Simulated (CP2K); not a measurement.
# MNDO run of SiNH4SF (SMILES N[SiH](F)S)

Aim: the energy difference between two shapes of SiNH4SF at MNDO, from 2 runs. 

The calculation is run with CP2K 2026.2.

1 further run of the same task is left out (set aside as unsound or not needed).

## 1. The structure to begin with

SiNH4SF: 8 atoms, total charge 0, spin state singlet. As SMILES, `N[SiH](F)S`. Geometry: relaxed at PBE0-D4/def2-TZVP. This is one conformer, not always the lowest.

Bond lengths: N1–Si2 1.689 Å, Si2–F3 1.601 Å, Si2–S4 2.122 Å, N1–H5 1.006 Å, N1–H6 1.006 Å, Si2–H7 1.476 Å, S4–H8 1.344 Å. Angles: N1–Si2–F3 115.9°, N1–Si2–S4 106.2°, F3–Si2–S4 106.4°, N1–Si2–H7 108.1°, F3–Si2–H7 105.2°, S4–Si2–H7 115.5°, Si2–N1–H5 122.0°, Si2–N1–H6 122.7°, Si2–S4–H8 93.8°, H5–N1–H6 112.8°.

## 2. Energy and forces at MNDO

File molecule.pdb:

```
HETATM    1 N    MOL A   1      -0.902   0.956   0.412  1.00  0.00           N
HETATM    2 Si   MOL A   1       0.376  -0.130   0.216  1.00  0.00          SI
HETATM    3 F    MOL A   1       1.704   0.467  -0.449  1.00  0.00           F
HETATM    4 S    MOL A   1      -0.327  -1.638  -1.101  1.00  0.00           S
HETATM    5 H    MOL A   1      -0.993   1.531   1.233  1.00  0.00           H
HETATM    6 H    MOL A   1      -1.457   1.287  -0.359  1.00  0.00           H
HETATM    7 H    MOL A   1       0.790  -0.596   1.554  1.00  0.00           H
HETATM    8 H    MOL A   1       0.900  -1.934  -1.562  1.00  0.00           H
END
```

File mol.inp:

```
&GLOBAL
  PROJECT mol
  RUN_TYPE ENERGY_FORCE
  PRINT_LEVEL MEDIUM
&END GLOBAL

&FORCE_EVAL
  METHOD QUICKSTEP
  &DFT
    &QS
      METHOD MNDO
      EPS_DEFAULT 1.0E-10
      &SE
        &COULOMB
          CUTOFF [angstrom] 50
          RC_RANGE [angstrom] 0
        &END COULOMB
        &EXCHANGE
          CUTOFF [angstrom] 50
          RC_RANGE [angstrom] 0
        &END EXCHANGE
      &END SE
    &END QS
    &POISSON
      PERIODIC NONE
      POISSON_SOLVER ANALYTIC
    &END POISSON
    # self-consistent field
    &SCF
      SCF_GUESS ATOMIC
      EPS_SCF 1.0E-07
      MAX_SCF 150
      ADDED_MOS 2
      &DIAGONALIZATION
        ALGORITHM STANDARD
      &END DIAGONALIZATION
      &MIXING
        METHOD DIRECT_P_MIXING
        ALPHA 0.4
      &END MIXING
    &END SCF
    # extra output
    &PRINT
      &MOMENTS
        PERIODIC F
        REFERENCE COM
        MAX_MOMENT 1
      &END MOMENTS
      &MO ON
        ENERGIES T
        OCCUPATION_NUMBERS T
        NDIGITS 6
        &EACH
          QS_SCF 0
        &END EACH
        ADD_LAST NUMERIC
      &END MO
      &HIRSHFELD OFF
      &END HIRSHFELD
    &END PRINT
  &END DFT
  # atoms, cell and kinds
  &SUBSYS
    &CELL
      ABC 13.2 13.5 13.1
      PERIODIC NONE
    &END CELL
    &TOPOLOGY
      COORD_FILE_NAME molecule.pdb
      COORD_FILE_FORMAT PDB
      CONN_FILE_FORMAT OFF
      &CENTER_COORDINATES
      &END CENTER_COORDINATES
    &END TOPOLOGY
  &END SUBSYS
  # extra output
  &PRINT
    &FORCES ON
    &END FORCES
  &END PRINT
&END FORCE_EVAL
```

Started as:

```console
$ OMP_NUM_THREADS=1 cp2k.psmp mol.inp > mol.out
```

The program printed:

```text
CP2K| version string:                                       CP2K version 2026.2
[...]
 GLOBAL| Method name                                                        CP2K
[...]
 GLOBAL| Run type                                                   ENERGY_FORCE
[...]
                             - Atoms:                                          8
[...]
                             - Spherical basis functions:                     20
[...]
 Number of electrons:                                                         26
[...]
     1 P_Mix/Diag. 0.40E+00    0.0     0.80959770       -34.2387088715 -3.42E+01
[...]
    23 DIIS/Diag.  0.82E-07    0.0     0.00000009       -39.0553465774 -7.11E-14
  *** SCF run converged in    23 steps ***
  Core-core repulsion energy [eV]:                           1519.54910433061195
  Core Hamiltonian energy [eV]:                             -1782.36991755812051
  Two-electron integral energy [eV]:                        -1599.85842827991814
  Electronic energy [eV]:                                   -2582.29913169807969
  Total energy [eV]:                                        -1062.75002736746774
  Atomic reference energy [eV]:                              1058.06322595475785
  Heat of formation [kcal/mol]:                              -108.08021671958552
[...]
 SE_DIPOLE| Moment [Debye]         -0.47635638      -1.43476847      -1.39266510
 SE_DIPOLE| Derivative [a.u.]       0.00000000       0.00000000       0.00000000
 ENERGY| Total FORCE_EVAL ( QS ) energy [hartree]            -39.055346577363089
 FORCES| Atomic forces [hartree/bohr]
 FORCES|   Atom     x               y               z               |f|
 FORCES|      1 -3.36758008E-03  1.89620290E-02 -2.96167312E-03   1.94851391E-02
 FORCES|      2  7.95187782E-03 -2.69307450E-02  2.60941023E-02   3.83327479E-02
 FORCES|      3 -8.63758086E-03  6.15057657E-03  5.02137665E-04   1.06155328E-02
 FORCES|      4  3.78795787E-02  5.68185689E-03  2.17318167E-03   3.83649410E-02
 FORCES|      5 -2.25091994E-03 -7.34169550E-03 -1.59129078E-02   1.76688360E-02
 FORCES|      6  6.53079619E-03 -1.71430209E-03  1.54764481E-02   1.68852177E-02
 FORCES|      7 -9.85209102E-03  6.48568139E-03 -2.87255387E-02   3.10529279E-02
 FORCES|      8 -2.82540808E-02 -1.29340121E-03  3.35424984E-03   2.84818707E-02
 FORCES| Sum     6.66133815E-16 -7.77156117E-16  4.44089210E-16
 FORCES| Total atomic force                                       1.11576033E-15
[...]
```

Run time: 0.82 s. Hardware: 1 thread of AMD EPYC 9R45 (Zen 5), shared host; peak memory 0.19 GiB.

## 3. The distorted shape, same level

File molecule.pdb:

```
HETATM    1 N    MOL A   1      -0.881   0.989   0.457  1.00  0.00           N
HETATM    2 Si   MOL A   1       0.415  -0.163   0.252  1.00  0.00          SI
HETATM    3 F    MOL A   1       1.658   0.463  -0.563  1.00  0.00           F
HETATM    4 S    MOL A   1      -0.288  -1.615  -1.139  1.00  0.00           S
HETATM    5 H    MOL A   1      -0.952   1.476   1.260  1.00  0.00           H
HETATM    6 H    MOL A   1      -1.477   1.282  -0.337  1.00  0.00           H
HETATM    7 H    MOL A   1       0.765  -0.703   1.561  1.00  0.00           H
HETATM    8 H    MOL A   1       0.798  -1.937  -1.571  1.00  0.00           H
END
```

File molecule.inp:

```
&GLOBAL
    PROJECT molecule
    RUN_TYPE ENERGY_FORCE
    PRINT_LEVEL MEDIUM
&END

&FORCE_EVAL
    METHOD QS
    &DFT
        &QS
            METHOD MNDO
            EPS_DEFAULT 1.0E-10
            &SE
                &COULOMB
                    CUTOFF [angstrom] 50
                    RC_RANGE [angstrom] 0
                &END
                &EXCHANGE
                    CUTOFF [angstrom] 50
                    RC_RANGE [angstrom] 0
                &END
            &END
        &END
        &POISSON
            PERIODIC NONE
            POISSON_SOLVER ANALYTIC
        &END
        ! self-consistent field
        &SCF
            SCF_GUESS ATOMIC
            EPS_SCF 1.0E-07
            MAX_SCF 150
            ADDED_MOS 2
            &DIAGONALIZATION
                ALGORITHM STANDARD
            &END
            &MIXING
                METHOD DIRECT_P_MIXING
                ALPHA 0.4
            &END
        &END
        &PRINT
            &MOMENTS
                PERIODIC F
                REFERENCE COM
                MAX_MOMENT 1
            &END
            &MO ON
                ENERGIES T
                OCCUPATION_NUMBERS T
                NDIGITS 6
                &EACH
                    QS_SCF 0
                &END
                ADD_LAST NUMERIC
            &END
            &HIRSHFELD OFF
            &END
        &END
    &END
    ! atoms, cell and kinds
    &SUBSYS
        ! box in angstrom
        &CELL
            ABC 13.1 13.4 13.1
            PERIODIC NONE
        &END
        &TOPOLOGY
            COORD_FILE_NAME molecule.pdb
            COORD_FILE_FORMAT PDB
            CONN_FILE_FORMAT OFF
            &CENTER_COORDINATES
            &END
        &END
    &END
    &PRINT
        &FORCES ON
        &END
    &END
&END
```

Started as:

```console
$ OMP_NUM_THREADS=1 cp2k.psmp -i molecule.inp -o molecule.out
```

The program printed:

```text
CP2K| version string:                                       CP2K version 2026.2
[...]
 GLOBAL| Method name                                                        CP2K
[...]
 GLOBAL| Run type                                                   ENERGY_FORCE
[...]
                             - Atoms:                                          8
[...]
                             - Spherical basis functions:                     20
[...]
 Number of electrons:                                                         26
[...]
     1 P_Mix/Diag. 0.40E+00    0.0     0.80472980       -34.1811002792 -3.42E+01
[...]
    23 DIIS/Diag.  0.76E-07    0.0     0.00000009       -39.0475527700 -8.53E-14
  *** SCF run converged in    23 steps ***
  Core-core repulsion energy [eV]:                           1522.60486676372807
  Core Hamiltonian energy [eV]:                             -1783.80424169948446
  Two-electron integral energy [eV]:                        -1602.67714429347188
  Electronic energy [eV]:                                   -2585.14281384622063
  Total energy [eV]:                                        -1062.53794708249211
  Atomic reference energy [eV]:                              1058.06322595475785
  Heat of formation [kcal/mol]:                              -103.18952877621359
[...]
 SE_DIPOLE| Moment [Debye]         -0.91617700      -1.03375207      -2.14282487
 SE_DIPOLE| Derivative [a.u.]       0.00000000       0.00000000       0.00000000
 ENERGY| Total FORCE_EVAL ( QS ) energy [hartree]            -39.047552769959019
 FORCES| Atomic forces [hartree/bohr]
 FORCES|   Atom     x               y               z               |f|
 FORCES|      1  1.74723073E-02 -3.78690827E-02 -7.03394373E-02   8.17739897E-02
 FORCES|      2 -1.78263957E-02 -7.55196871E-04  4.28725657E-03   1.83502391E-02
 FORCES|      3 -1.07042802E-02  1.49252870E-03  1.66116917E-02   1.98181118E-02
 FORCES|      4 -4.72184902E-02  2.54425827E-02  3.78525377E-02   6.56484992E-02
 FORCES|      5 -1.29825249E-02  2.89514385E-02  3.11696987E-02   4.44778806E-02
 FORCES|      6  2.04954330E-02 -4.74319319E-03  3.65990671E-02   4.22143622E-02
 FORCES|      7 -2.41324578E-03  1.08272827E-02 -2.73125881E-02   2.94793364E-02
 FORCES|      8  5.31771964E-02 -2.33463599E-02 -2.88682263E-02   6.48555412E-02
 FORCES| Sum    -1.72084569E-15  7.21644966E-16  1.66533454E-16
 FORCES| Total atomic force                                       1.87344995E-15
[...]
```

Wall time 0.82 s (1 thread of AMD EPYC 9R45 (Zen 5), shared host); peak memory 0.19 GiB.

## 4. Summary of results

At MNDO:

```
                                                  quantity            value
                                 first shape: total energy     -39.05535 Eh
                                first shape: dipole moment           2.06 D
                                  first shape: HOMO energy        -10.10 eV
                                  first shape: LUMO energy          0.36 eV
                                first shape: HOMO–LUMO gap         10.46 eV
    first shape: heat of formation at this unrelaxed shape  -108.1 kcal/mol
                     first shape: largest force on an atom       1.973 eV/Å
                             distorted shape: total energy     -39.04755 Eh
                            distorted shape: dipole moment           2.55 D
                              distorted shape: HOMO energy        -10.05 eV
                              distorted shape: LUMO energy          0.40 eV
                            distorted shape: HOMO–LUMO gap         10.45 eV
distorted shape: heat of formation at this unrelaxed shape  -103.2 kcal/mol
                 distorted shape: largest force on an atom       4.205 eV/Å
                    energy change with the atoms displaced         0.212 eV
```

In words: With the atoms displaced the energy rises by 0.21 eV (4.9 kcal/mol). The first shape isn't relaxed at this level, so the change isn't measured from a minimum. The largest force (first shape) is 1.97 eV/Å: the shape isn't a stationary point for this species at this level.
